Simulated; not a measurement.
# MoCO (singlet): wave-function methods side by side, def2-SVP

An exercise on one series of results from a longer session: the logs are not shown, and one member is left open.

The runs use an electronic-structure code, Gaussian basis; def2-SVP, core rule «outside noble gas», up to 6 orbitals frozen.

Plan: UHF; CCSD(T) on RHF; CCSD(T) on UHF; CISD; CCSDT(Q) on RHF; CASSCF and MRCISD+Q, 8 electrons in 8 orbitals; CASSCF and NEVPT2, 8 electrons in 8 orbitals.

16 further runs of the same task are left out: 11 that didn't finish, 5 set aside as unsound or not needed. Runs told in other sessions of the task aren't counted.

## The system

The geometry is a PBE0/def2-TZVP stationary point (not a proven minimum). No spin-orbit coupling is included. Elements past krypton take def2 core potentials.

3 atoms, charge 0, spin multiplicity 1.

Atoms are counted from 1 here; the program's logs count them from 0.

Bond lengths: Mo1–C2 1.845 Å, C2–O3 1.176 Å. Angles: Mo1–C2–O3 180.0°.

The first run:

in.yaml

```yaml
crystal:
  periodic: [false, false, false]
  atoms:
    - {symbol: Mo, position_ang: [0.000000, 0.000000, -1.622300]}
    - {symbol: C, position_ang: [0.000000, 0.000000, 0.223000]}
    - {symbol: O, position_ang: [0.000000, 0.000000, 1.399300]}
basis:
  gaussian: {orbitals: def2-SVP}
magnetization: {spin_polarized: true, initial_magnetization: 0}
hamiltonian: {xc: hf}
output: {orbitals: {seedname: orbitals}}
```

Launch:

```console
$ dft run in.yaml --threads 1 --pin off --events-out ev --progress --plain --max-ram 2393MiB
```

Steps of the session up to this table: UHF; CCSD(T) on RHF; CCSD(T) on UHF; CISD; CCSDT(Q) on RHF; CASSCF and MRCISD+Q, 8 electrons in 8 orbitals; CASSCF and NEVPT2, 8 electrons in 8 orbitals.

One table of the session follows, with a row left open; its other results are not shown here.

It belongs to the step «Misses and costs». 

```
   method  from RCCSDT(Q) (kJ/mol)
      UHF                  +1189.1
     RMP2                   +152.7
     UMP2                   +132.4
    RCCSD                        ?
    UCCSD                    +31.2
 RCCSD(T)                    +41.7
 UCCSD(T)                    -64.3
   RCCSDT                    +23.4
RCCSDT(Q)                        0
```

Estimate the missing values for RCCSD.

**Answer.** from RCCSDT(Q) (kJ/mol): +130.6. In the column «from RCCSDT(Q) (kJ/mol)» it lies between RCCSD(T) (+41.7) and UMP2 (+132.4).

Not comparable, so not listed: CISD (they don't share determinant, frozen orbitals or solution with the rows shown, or repeat one).

Left out of the table: CASSCF frontier, NEVPT2 frontier, MRCISD frontier, MRCISD+Q frontier (the active space lost an orbital or holds another state than full CI finds).

To keep in mind: The determinant of CCSD(T) (⟨S²⟩ 2.31) is far from a pure spin state, so its energy mixes those of several spin states; high orders of coupled cluster remove much of that, low ones don't. The report flags that the cluster equations may have other roots. Left out of the table: RHF (another determinant or state than the rows shown). The program flags RCCSD(T), UCCSD(T), RCCSDT(Q) as in doubt, so the zero of the table is itself unsure. Warnings: restricted reference is unstable; spin contamination; coupled cluster took another determinant than the lowest; large T1 diagnostic. Restricted and unrestricted rows rest on different reference determinants; a gap between their highest levels can come from leftover correlation error, from unlike frozen cores or from another state. Warnings in the runs' records: large orbital response, passed over end.

Time and hardware: 6 of the runs behind this (inputs of 3 atoms) took 31 s to 4.8 min of wall time each (median 2.5 min), on one thread of Intel Xeon at 2.5 GHz. Among them: CCSD(T)/def2-SVP, 88 s; CCSDT(Q)/def2-SVP, 4.8 min. This isn't a like-for-like benchmark. The hosts were shared with other jobs. The program was a development build.
